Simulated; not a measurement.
# TiSn3O8: the cell at several levels of theory

How does the equilibrium cell of TiSn3O8 in the tetragonal host structure depend on the functional? It is relaxed with PBE, r2SCAN and PBEsol. This is a trial cell built on a prototype, not taken from a measured structure, and it needn't be the compound's ground state.

Program: an electronic-structure code. PAW datasets, plane waves, zero pressure. Note: simulated data, non-magnetic, for a generated structure that need not be the stable one.

## Step 1: The cell

This is the cell as the run starts from it, not yet at rest; its lengths are not the crystal's.

The symmetry is Pmm2 (No. 25, orthorhombic); a = 3.260 Å, b = 6.519 Å, c = 4.738 Å in the conventional setting, 8.39 Å³ an atom. Around Sn lie 4 O at 1.88 Å; around Ti lie 4 O at 1.88 Å; around O lie 2 Sn at 1.88 Å; around O lie 1 Ti at 1.88 Å and 1 Sn at 1.88 Å.

The structure in full:

```xyz
12
Lattice="3.2596 0.0000 0.0000 0.0000 6.5193 0.0000 0.0000 0.0000 4.7381" Properties=species:S:1:pos:R:3 pbc="T T T"
Sn    1.6298    1.6298    2.3691
Ti    0.0000    0.0000    0.0000
O     1.6298    0.0000    1.4347
O     0.0000    1.6298    0.9344
O     0.0000    1.6298    3.3035
O     1.6298    0.0000    3.8037
Sn    1.6298    4.8894    2.3691
Sn    0.0000    3.2596    0.0000
O     1.6298    3.2596    1.4347
O     0.0000    4.8894    0.9344
O     0.0000    4.8894    3.3035
O     1.6298    3.2596    3.8037
```

## Step 2: Relaxing with PBE

Input file input.yaml:

```yaml
crystal:
  lattice:
    - [3.25963089, 0.0, 0.0]
    - [0.0, 6.51926178, 0.0]
    - [0.0, 0.0, 4.73813012]
  atoms:
    - { symbol: Sn, position: [0.5, 0.25, 0.5] }
    - { symbol: Ti, position: [0.0, 0.0, 0.0] }
    - { symbol: O, position: [0.5, 0.0, 0.30279212] }
    - { symbol: O, position: [0.0, 0.25, 0.19720788] }
    - { symbol: O, position: [0.0, 0.25, 0.69720788] }
    - { symbol: O, position: [0.5, 0.0, 0.80279212] }
    - { symbol: Sn, position: [0.5, 0.75, 0.5] }
    - { symbol: Sn, position: [0.0, 0.5, 0.0] }
    - { symbol: O, position: [0.5, 0.5, 0.30279212] }
    - { symbol: O, position: [0.0, 0.75, 0.19720788] }
    - { symbol: O, position: [0.0, 0.75, 0.69720788] }
    - { symbol: O, position: [0.5, 0.5, 0.80279212] }
kpoints:
  mp_grid: { grid: [8, 4, 6] }
hamiltonian:
  xc: pbe
scf:
  occupations: { method: fermi_dirac, width: 0.02 }
relax:
  f_tol: 0.005
  cell: {}
```

The program printed:

```text
Engine: dft, x86_64-unknown-linux-gnu
Pseudopotentials: kind: paw
Pseudopotential: Sn, paw, valence charge 14, recommended cutoff 420 eV (normal), Sn.paw
Pseudopotential: Ti, paw, valence charge 12, recommended cutoff 420 eV (normal), Ti.paw
Pseudopotential: O, paw, valence charge 6, recommended cutoff 420 eV (normal), O.paw
Functional definition: PBE
  parameter kappa = 0.804
  parameter beta = 0.06672455060314922
  exchange = pbe_x(kappa = kappa, mu = beta*pi^2/3)
  correlation = pbe_c(beta = beta)
Crystal: 12 atoms, lattice volume = 100.687 Å³
Basis set: ecut = 420 eV, 1985 PW (Γ), exchange–correlation on 48×90×64 points (8 copies of the dense FFT grid, shifted against one another)
Bands: 63, of which v1, the nominal top of the filled ones, is band 51 counted from 1 (50 counted from 0)
Symmetry: 4 space group operations
Space group: Pmm2 (ITA 25), of the structure as read, at distance tolerance 4.7e-5 Å
k-points: 60 of 192 (time reversal used)
Non-local potential: Sn, projectors of the file, l = 0: 2, l = 1: 2, l = 2: 2, l = 3: 2
Non-local potential: Ti, projectors of the file, l = 0: 3, l = 1: 2, l = 2: 3, l = 3: 1
Non-local potential: O, projectors of the file, l = 0: 2, l = 1: 2, l = 2: 1
PAW form: soft (Blöchl's): semilocal exchange-correlation on the pseudo side does not see the compensation charge
PAW one-centre angular grid: Sn, 590 points (default); XC on 64 Gauss nodes
PAW one-centre angular grid: Ti, 590 points (default); XC on 64 Gauss nodes
PAW one-centre angular grid: O, 110 points (default); XC on 64 Gauss nodes
Initial density: superposition of atomic densities (neutral atoms: chi_scale 0, normalization atom), corrected by the library's trained network
Initial wavefunctions: pseudopotential atomic-orbital guess
Functional: x = pbe(κ = 0.804, μ = 0.2195149727645171), c = pbe(β = 0.06672455060314922)
SCF iter   1: F=—  HF=-25104.945838 eV  |F-HF|=—  |Δ(HF+E_count)|=         —  Δρ=7.99e-3  dr2=4.35e-2  ethr=1.77e-3  ⟨swp⟩=6.6  Hψ=17223  notcnv=0  defer=59
preconditioner: auto → Resta (q_TF=auto, 2.734 Å⁻¹)  ε∞=4.5  [insulator: Δε(μ)=2.906 eV  Ē_g=19.740 eV  σ=0.020 eV  W_gap=1.00  n_scr=38 (ndim 8)  ℏωp=37.0 eV  f_vac=0.009  D(μ)=0.00/eV (n_scr^D=0)  ε∞_Penn≈4.5]
SCF iter   2: F=—  HF=-25104.937142 eV  |F-HF|=—  |Δ(HF+E_count)|=   8.70e-3  Δρ=3.85e-3  dr2=1.08e-2  ethr=4.27e-5  ⟨swp⟩=2.5  Hψ=5955  notcnv=0  defer=330
SCF iter   3: F=—  HF=-25104.936084 eV  |F-HF|=—  |Δ(HF+E_count)|=   1.06e-3  Δρ=6.78e-4  dr2=4.93e-4  ethr=1.05e-5  ⟨swp⟩=2.3  Hψ=6166  notcnv=0  defer=330
SCF iter   4: F=—  HF=-25104.936331 eV  |F-HF|=—  |Δ(HF+E_count)|=   2.46e-4  Δρ=1.63e-4  dr2=2.51e-5  ethr=4.83e-7  ⟨swp⟩=2.0  Hψ=4970  notcnv=0  defer=330
SCF iter   5: F=—  HF=-25104.936099 eV  |F-HF|=—  |Δ(HF+E_count)|=   2.32e-4  Δρ=5.48e-5  dr2=2.60e-6  ethr=2.46e-8  ⟨swp⟩=2.5  Hψ=6722  notcnv=0  defer=330
SCF iter   6: F=—  HF=-25104.936100 eV  |F-HF|=—  |Δ(HF+E_count)|=   6.44e-7  Δρ=1.12e-5  dr2=1.46e-7  ethr=2.55e-9  ⟨swp⟩=2.4  Hψ=6121  notcnv=0  defer=330
SCF iter   7: F=-25104.936100 eV  HF=-25104.936100 eV  |F-HF|=4.38e-9  |Δ(HF+E_count)|=   1.43e-7  Δρ=3.02e-6  dr2=9.26e-9  ethr=9.80e-11  ⟨swp⟩=5.0  Hψ=13349  notcnv=0
SCF 1 converged in 7 iterations: F = -25104.936100 eV  dr2 = 9.26e-9
relax step   1: F+E_penalty+E_count = -25104.93609966 eV  Δ(F+E_penalty+E_count) = +0.000e0 eV  max|allowed force component| = 2.640e0 eV/Å  Δτ_max = 0.0000 Å  P = +105.190 GPa  Ω = 100.687 Å³  (7 SCF iters, dr2 threshold 1.00e-7 eV, accepted)
[... from here on, the SCF cycles and remarks between the steps are left out ...]
relax step   2: F+E_penalty+E_count = -25111.29398344 eV  Δ(F+E_penalty+E_count) = -6.358e0 eV  max|allowed force component| = 8.796e-1 eV/Å  Δτ_max = 0.0551 Å  P = +37.049 GPa  Ω = 115.320 Å³  energy of the carried Pulay correction = -1.074e-1 eV  (9 SCF iters, dr2 threshold 1.20e-6 eV, accepted)
relax step   3: F+E_penalty+E_count = -25112.73308334 eV  Δ(F+E_penalty+E_count) = -1.439e0 eV  max|allowed force component| = 7.610e-1 eV/Å  Δτ_max = 0.0482 Å  P = +9.035 GPa  Ω = 125.562 Å³  energy of the carried Pulay correction = -1.744e-1 eV  (9 SCF iters, dr2 threshold 1.20e-6 eV, accepted)
relax step   4: F+E_penalty+E_count = -25112.83352746 eV  Δ(F+E_penalty+E_count) = -1.004e-1 eV  max|allowed force component| = 8.781e-1 eV/Å  Δτ_max = 0.2000 Å  P = -0.725 GPa  Ω = 132.881 Å³  energy of the carried Pulay correction = -2.187e-1 eV  (9 SCF iters, dr2 threshold 1.20e-6 eV, accepted)
relax step   5: F+E_penalty+E_count = -25112.94306884 eV  Δ(F+E_penalty+E_count) = -1.095e-1 eV  max|allowed force component| = 6.615e-2 eV/Å  Δτ_max = 0.0889 Å  P = -0.131 GPa  Ω = 131.202 Å³  energy of the carried Pulay correction = -2.088e-1 eV  (8 SCF iters, dr2 threshold 1.20e-6 eV, accepted)
relax step   6: F+E_penalty+E_count = -25112.94614788 eV  Δ(F+E_penalty+E_count) = -3.079e-3 eV  max|allowed force component| = 4.425e-2 eV/Å  Δτ_max = 0.0078 Å  P = -0.150 GPa  Ω = 131.267 Å³  energy of the carried Pulay correction = -2.092e-1 eV  (6 SCF iters, dr2 threshold 1.20e-6 eV, accepted)
relax step   7: F+E_penalty+E_count = -25112.94834119 eV  Δ(F+E_penalty+E_count) = -2.193e-3 eV  max|allowed force component| = 6.017e-2 eV/Å  Δτ_max = 0.0074 Å  P = -0.046 GPa  Ω = 131.176 Å³  energy of the carried Pulay correction = -2.086e-1 eV  (6 SCF iters, dr2 threshold 5.80e-7 eV, accepted)
relax step   8: F+E_penalty+E_count = -25112.94917484 eV  Δ(F+E_penalty+E_count) = -8.337e-4 eV  max|allowed force component| = 3.174e-2 eV/Å  Δτ_max = 0.0040 Å  P = +0.007 GPa  Ω = 131.145 Å³  energy of the carried Pulay correction = -2.084e-1 eV  (6 SCF iters, dr2 threshold 2.26e-7 eV, accepted)
relax step   9: F+E_penalty+E_count = -25112.94940958 eV  Δ(F+E_penalty+E_count) = -2.347e-4 eV  max|allowed force component| = 2.464e-2 eV/Å  Δτ_max = 0.0036 Å  P = +0.010 GPa  Ω = 131.138 Å³  energy of the carried Pulay correction = -2.084e-1 eV  (7 SCF iters, dr2 threshold 6.30e-8 eV, accepted)
relax step  10: F+E_penalty+E_count = -25112.94940945 eV  Δ(F+E_penalty+E_count) = +1.295e-7 eV  max|allowed force component| = 8.305e-3 eV/Å  Δτ_max = 0.0016 Å  P = -0.008 GPa  Ω = 131.148 Å³  energy of the carried Pulay correction = -2.085e-1 eV  (5 SCF iters, dr2 threshold 3.80e-8 eV, accepted)
relax step  11: F+E_penalty+E_count = -25112.94955974 eV  Δ(F+E_penalty+E_count) = -1.503e-4 eV  max|allowed force component| = 9.361e-3 eV/Å  Δτ_max = 0.0016 Å  P = +0.036 GPa  Ω = 131.123 Å³  energy of the carried Pulay correction = -2.083e-1 eV  (7 SCF iters, dr2 threshold 4.31e-9 eV, accepted)
relax step  12: F+E_penalty+E_count = -25112.94946705 eV  Δ(F+E_penalty+E_count) = +9.270e-5 eV  max|allowed force component| = 1.626e-3 eV/Å  Δτ_max = 0.0006 Å  P = -0.002 GPa  Ω = 131.141 Å³  energy of the carried Pulay correction = -2.084e-1 eV  (6 SCF iters, dr2 threshold 5.48e-9 eV, accepted)
relax step  13: F+E_penalty+E_count = -25113.67008891 eV  Δ(F+E_penalty+E_count) = -7.206e-1 eV  max|allowed force component| = 3.676e-2 eV/Å  Δτ_max = 0.0000 Å  P = +6.400 GPa  Ω = 131.141 Å³  stress off target by 7.93e0 GPa  SCF on the basis re-selected at this cell (its energy is not comparable with the rows above)  (11 SCF iters)
relax step  14: F+E_penalty+E_count = -25113.76060846 eV  Δ(F+E_penalty+E_count) = -9.052e-2 eV  max|allowed force component| = 1.810e-1 eV/Å  Δτ_max = 0.0248 Å  P = +0.503 GPa  Ω = 135.786 Å³  energy of the carried Pulay correction = -2.828e-2 eV  (8 SCF iters, dr2 threshold 1.20e-6 eV, accepted)
relax step  15: F+E_penalty+E_count = -25113.77015404 eV  Δ(F+E_penalty+E_count) = -9.546e-3 eV  max|allowed force component| = 1.435e-1 eV/Å  Δτ_max = 0.0216 Å  P = -0.139 GPa  Ω = 136.886 Å³  energy of the carried Pulay correction = -3.607e-2 eV  (7 SCF iters, dr2 threshold 1.20e-6 eV, accepted)
relax step  16: F+E_penalty+E_count = -25113.77184878 eV  Δ(F+E_penalty+E_count) = -1.695e-3 eV  max|allowed force component| = 1.550e-1 eV/Å  Δτ_max = 0.0196 Å  P = -0.226 GPa  Ω = 137.563 Å³  energy of the carried Pulay correction = -4.113e-2 eV  (7 SCF iters, dr2 threshold 1.20e-6 eV, accepted)
relax step  17: F+E_penalty+E_count = -25113.77248073 eV  Δ(F+E_penalty+E_count) = -6.320e-4 eV  max|allowed force component| = 7.372e-2 eV/Å  Δτ_max = 0.0216 Å  P = -0.074 GPa  Ω = 137.916 Å³  energy of the carried Pulay correction = -4.386e-2 eV  (7 SCF iters, dr2 threshold 1.20e-6 eV, accepted)
relax step  18: F+E_penalty+E_count = -25113.77247486 eV  Δ(F+E_penalty+E_count) = +5.867e-6 eV  max|allowed force component| = 1.197e-2 eV/Å  Δτ_max = 0.0084 Å  P = -0.045 GPa  Ω = 137.988 Å³  energy of the carried Pulay correction = -4.444e-2 eV  (6 SCF iters, dr2 threshold 3.40e-7 eV, accepted)
relax step  19: F+E_penalty+E_count = -25113.77294454 eV  Δ(F+E_penalty+E_count) = -4.697e-4 eV  max|allowed force component| = 3.329e-3 eV/Å  Δτ_max = 0.0017 Å  P = +0.002 GPa  Ω = 137.931 Å³  energy of the carried Pulay correction = -4.400e-2 eV  (7 SCF iters, dr2 threshold 8.95e-9 eV, accepted)
relax step  20: F+E_penalty+E_count = -25113.83271978 eV  Δ(F+E_penalty+E_count) = -5.978e-2 eV  max|allowed force component| = 6.121e-3 eV/Å  Δτ_max = 0.0000 Å  P = +0.196 GPa  Ω = 137.931 Å³  stress off target by 4.79e-1 GPa  SCF on the basis re-selected at this cell (its energy is not comparable with the rows above)  (9 SCF iters)
relax step  21: F+E_penalty+E_count = -25113.83453617 eV  Δ(F+E_penalty+E_count) = -1.816e-3 eV  max|allowed force component| = 2.437e-2 eV/Å  Δτ_max = 0.0205 Å  P = +0.175 GPa  Ω = 138.755 Å³  energy of the carried Pulay correction = -4.631e-3 eV  (8 SCF iters, dr2 threshold 5.73e-7 eV, accepted)
relax step  22: F+E_penalty+E_count = -25113.80519274 eV  Δ(F+E_penalty+E_count) = +2.934e-2 eV  max|allowed force component| = 3.780e-1 eV/Å  Δτ_max = 0.0326 Å  P = -0.293 GPa  Ω = 139.736 Å³  energy of the carried Pulay correction = -1.020e-2 eV  (9 SCF iters, dr2 threshold 2.16e-7 eV, rejected (line search))
relax step  23: F+E_penalty+E_count = -25113.83298349 eV  Δ(F+E_penalty+E_count) = +1.553e-3 eV  max|allowed force component| = 1.638e-2 eV/Å  Δτ_max = 0.0096 Å  P = +0.071 GPa  Ω = 139.249 Å³  energy of the carried Pulay correction = -7.438e-3 eV  (13 SCF iters, accepted)
relax step  24: F+E_penalty+E_count = -25113.83182231 eV  Δ(F+E_penalty+E_count) = +1.161e-3 eV  max|allowed force component| = 1.288e-3 eV/Å  Δτ_max = 0.0046 Å  P = +0.005 GPa  Ω = 139.488 Å³  energy of the carried Pulay correction = -8.804e-3 eV  (8 SCF iters, dr2 threshold 2.99e-8 eV, accepted)
relax step  25: F+E_penalty+E_count = -25113.84303492 eV  Δ(F+E_penalty+E_count) = -1.121e-2 eV  max|allowed force component| = 1.903e-3 eV/Å  Δτ_max = 0.0000 Å  P = +0.056 GPa  Ω = 139.488 Å³  stress off target by 2.04e-1 GPa  SCF on the basis re-selected at this cell (its energy is not comparable with the rows above)  (8 SCF iters)
relax step  26: F+E_penalty+E_count = -25113.84078763 eV  Δ(F+E_penalty+E_count) = +2.247e-3 eV  max|allowed force component| = 1.303e-2 eV/Å  Δτ_max = 0.0118 Å  P = -0.001 GPa  Ω = 140.089 Å³  energy of the carried Pulay correction = -3.352e-3 eV  (8 SCF iters, dr2 threshold 1.04e-7 eV, accepted)
relax step  27: F+E_penalty+E_count = -25113.84022855 eV  Δ(F+E_penalty+E_count) = +5.591e-4 eV  max|allowed force component| = 4.498e-3 eV/Å  Δτ_max = 0.0024 Å  P = +0.010 GPa  Ω = 140.193 Å³  energy of the carried Pulay correction = -3.955e-3 eV  (8 SCF iters, dr2 threshold 1.29e-8 eV, accepted)
relax step  28: F+E_penalty+E_count = -25113.84484860 eV  Δ(F+E_penalty+E_count) = -4.620e-3 eV  max|allowed force component| = 4.773e-3 eV/Å  Δτ_max = 0.0000 Å  P = +0.023 GPa  Ω = 140.193 Å³  stress off target by 6.16e-2 GPa  SCF on the basis re-selected at this cell (its energy is not comparable with the rows above)  (6 SCF iters)
relax step  29: F+E_penalty+E_count = -25113.84352409 eV  Δ(F+E_penalty+E_count) = +1.325e-3 eV  max|allowed force component| = 2.300e-3 eV/Å  Δτ_max = 0.0047 Å  P = -0.011 GPa  Ω = 140.463 Å³  energy of the carried Pulay correction = -1.468e-3 eV  (8 SCF iters, dr2 threshold 9.48e-9 eV, accepted)
relax step  30: F+E_penalty+E_count = -25113.84515600 eV  Δ(F+E_penalty+E_count) = -1.632e-3 eV  max|allowed force component| = 2.212e-3 eV/Å  Δτ_max = 0.0000 Å  P = -0.007 GPa  Ω = 140.463 Å³  stress off target by 4.46e-2 GPa  SCF on the basis re-selected at this cell (its energy is not comparable with the rows above)  (7 SCF iters)
basis re-selected at this cell: Δ(F+E_penalty+E_count) = -1.632e-3 eV, ΔP = +0.004 GPa vs the last step (what re-selecting the basis moved, of the pressure what is left beyond the Pulay correction that the steps carried, after the strain that the cell walked since its last selection, with what the two solves' SCF thresholds leave and, on support functions, any second-order correction that the steps lacked; it is no measure of the basis error at this ecutwfc). This SCF's stress stands 4.46e-2 GPa from its target on what of the cell is left free (relax.cell.stress_tol is 5.00e-2 GPa) and its largest allowed force component is 2.21e-3 eV/Å (relax.f_tol is 5.00e-3 eV/Å): within both
SCF converged after 7 iterations
Free energy (F): -25113.845156 eV
Harris-Foulkes:  -25113.845156 eV  (|F-HF|=7.28e-12)
Internal energy: -25113.845156 eV  (E = F + TS)
E sigma→0 (E₀):  -25113.845156 eV
Fermi energy:    10.135479 eV
--- Per-component energies (eV) ---
  E_band       = -367.908150
  E_kinetic    = 2236.956907
  E_local      = -5609.883474  (includes V_loc(G=0)·N_el)
  E_nonlocal   = 298.971093
  E_hartree    = 2713.614753
  E_xc         = -1827.060381
  E_vxc        = -1155.299369  (∫ρ·V_xc dr)
  E_paw        = -14749.262169  (= ΣΔE_a)
  E_vpaw       = -1565.902590  (= ΣTr[D̂ρ^β])
  E_aug_tail   = 0.019571  (compensation charges beyond the density's cutoff)
  E_ewald      = -8177.201455
  E_smearing   = -0.000000  (= −TS)
  E_closure    = 0.000000  (closes the sum)
  Σ components = -25113.845156   (vs F -25113.845156, Δ=0.00e0)
--- Forces (eV/Å), atoms counted from 1 ---
  atom   1  Sn    -0.00000000     0.00019168     0.00027209
  atom   2  Ti     0.00000000     0.00000000     0.00010706
  atom   3  O      0.00000000     0.00000000    -0.00112016
  atom   4  O      0.00000000    -0.00009965    -0.00058055
  atom   5  O     -0.00000000     0.00034101    -0.00007417
  atom   6  O      0.00000000     0.00000000     0.00221160
  atom   7  Sn     0.00000000    -0.00019168     0.00027209
  atom   8  Sn     0.00000000     0.00000000     0.00009895
  atom   9  O      0.00000000     0.00000000    -0.00059278
  atom  10  O      0.00000000     0.00009965    -0.00058055
  atom  11  O     -0.00000000    -0.00034101    -0.00007417
  atom  12  O      0.00000000    -0.00000000     0.00005936
  max |Σ_I F_I| component: 1.22e-6 eV/Å
--- Stress (GPa, compression-positive) ---
       -0.044618       0.000000       0.000000
        0.000000       0.011280       0.000000
        0.000000       0.000000       0.012667
  P = ⅓ Tr σ = -0.0069 GPa (-0.069 kbar)
--- Band table (eV; the first three rows and the last of 60) ---
  k-point 0: bands = ["-47.2332", "-23.5121", "-23.4704", "-23.3538", "-11.5702", "-11.3850", "-11.2694", "-11.1148", "-11.0398", "-10.9806", "-10.9496", "-10.8559", "-10.8485", "-10.8410", "-10.8281", "-10.7858", "-10.7769", "-10.6740", "-10.6524", "-9.4231", "-7.9197", "-7.7700", "-7.3764", "-7.1760", "-7.0911", "-6.8413", "-6.1317", "2.6194", "2.7762", "4.2197", "4.4507", "5.1796", "5.4707", "6.0162", "6.2107", "6.4823", "6.5084", "6.9367", "6.9882", "7.4210", "7.5639", "7.7539", "7.9021", "8.0346", "8.0875", "8.2198", "8.3005", "8.5597", "8.7810", "8.8618", "9.2187", "10.9220", "12.2570", "12.5079", "13.0571", "13.5875", "13.7253", "14.5749", "15.2423", "16.4871", "16.8419", "16.8653", "18.0368"]
[... 3 lines left out ...]
--- Relaxed structure (25 steps of the walk, 24 accepted, 5 SCFs on fresh bases) ---
  F+E_penalty+E_count = -25113.84515600 eV   max|allowed force component| = 2.212e-3 eV/Å   (the final SCF, on the basis selected at the relaxed cell)
  cell:  # Å, volume = 140.4625 Å³
    - [3.3369738570607197, 0.0, 0.0]
    - [0.0, 7.535173194674384, 0.0]
    - [0.0, 0.0, 5.586173170419396]
  atoms:
    - { symbol: Sn, position: [0.5, 0.2478772119759897, 0.4712982596300296] }
    - { symbol: Ti, position: [-8.077931013354472e-37, -1.8882831495627552e-19, 0.02509139661490265] }
    - { symbol: O, position: [0.5, -1.8882831495627552e-19, 0.3244469737295988] }
    - { symbol: O, position: [-1.7309852171473867e-36, 0.24297852552656057, 0.16992895822212897] }
    - { symbol: O, position: [-3.577369448771266e-36, 0.23940044222615997, 0.6695747387383727] }
    - { symbol: O, position: [0.5, -1.8882831495627552e-19, 0.8747985552610995] }
    - { symbol: Sn, position: [0.5, 0.7521227880240101, 0.4712982596300296] }
    - { symbol: Sn, position: [-8.077931013354472e-37, 0.49999999999999994, 0.01849426584888857] }
    - { symbol: O, position: [0.5, 0.49999999999999994, 0.3141628098262358] }
    - { symbol: O, position: [1.3040088635843647e-35, 0.7570214744734389, 0.16992895822212897] }
    - { symbol: O, position: [-1.7309852171473867e-36, 0.7605995577738399, 0.6695747387383727] }
    - { symbol: O, position: [0.5, 0.49999999999999994, 0.8214020855382127] }
```

Run time: 88 s. Hardware: 1 × NVIDIA H100 80GB HBM3 with 2 threads of AMD EPYC 7R13 (Zen 3), shared host; peak host memory 1.3 GiB.

Step by step:

```csv
step,energy change (meV/atom),largest force (eV/Å),pressure (GPa),volume (Å³/atom)
1,0.0,2.6404,105.19,8.391
2,-529.8,0.8796,37.05,9.610
3,-649.7,0.7610,9.04,10.464
4,-658.1,0.8781,-0.73,11.073
5,-667.2,0.0662,-0.13,10.934
6,-667.5,0.0443,-0.15,10.939
7,-667.7,0.0602,-0.05,10.931
8,-667.8,0.0317,0.01,10.929
9,-667.8,0.0246,0.01,10.928
10,-667.8,0.0083,-0.01,10.929
11,-667.8,0.0094,0.04,10.927
12,-667.8,0.0016,0.00,10.928
13,-727.8,0.0368,6.40,10.928
14,-735.4,0.1810,0.50,11.316
15,-736.2,0.1435,-0.14,11.407
16,-736.3,0.1550,-0.23,11.464
17,-736.4,0.0737,-0.07,11.493
18,-736.4,0.0120,-0.04,11.499
19,-736.4,0.0033,0.00,11.494
20,-741.4,0.0061,0.20,11.494
21,-741.5,0.0244,0.17,11.563
22*,-739.1,0.3780,-0.29,11.645
23,-741.4,0.0164,0.07,11.604
24,-741.3,0.0013,0.00,11.624
25,-742.2,0.0019,0.06,11.624
26,-742.1,0.0130,0.00,11.674
27,-742.0,0.0045,0.01,11.683
28,-742.4,0.0048,0.02,11.683
29,-742.3,0.0023,-0.01,11.705
30,-742.4,0.0022,-0.01,11.705
```

A star marks a trial step that the optimiser took back.

Steps 13, 20, 25, 28, 30 solve the same cell on a plane-wave basis chosen anew, so the energy can jump there without a move.

The table lists every geometry solved, with passes on a fresh basis, whose energies don't compare exactly with the rows above.

```
                       before   after    change
                a (Å)   3.260   3.337   +2.37 %
                b (Å)   6.519   7.535  +15.58 %
                c (Å)   4.738   5.586  +17.90 %
     volume (Å³/atom)   8.391  11.705  +39.50 %
shortest distance (Å)   1.879   1.868   -0.58 %
          space group    Pmm2    Pmm2      same
```

(Continued in part 2 of 3.)
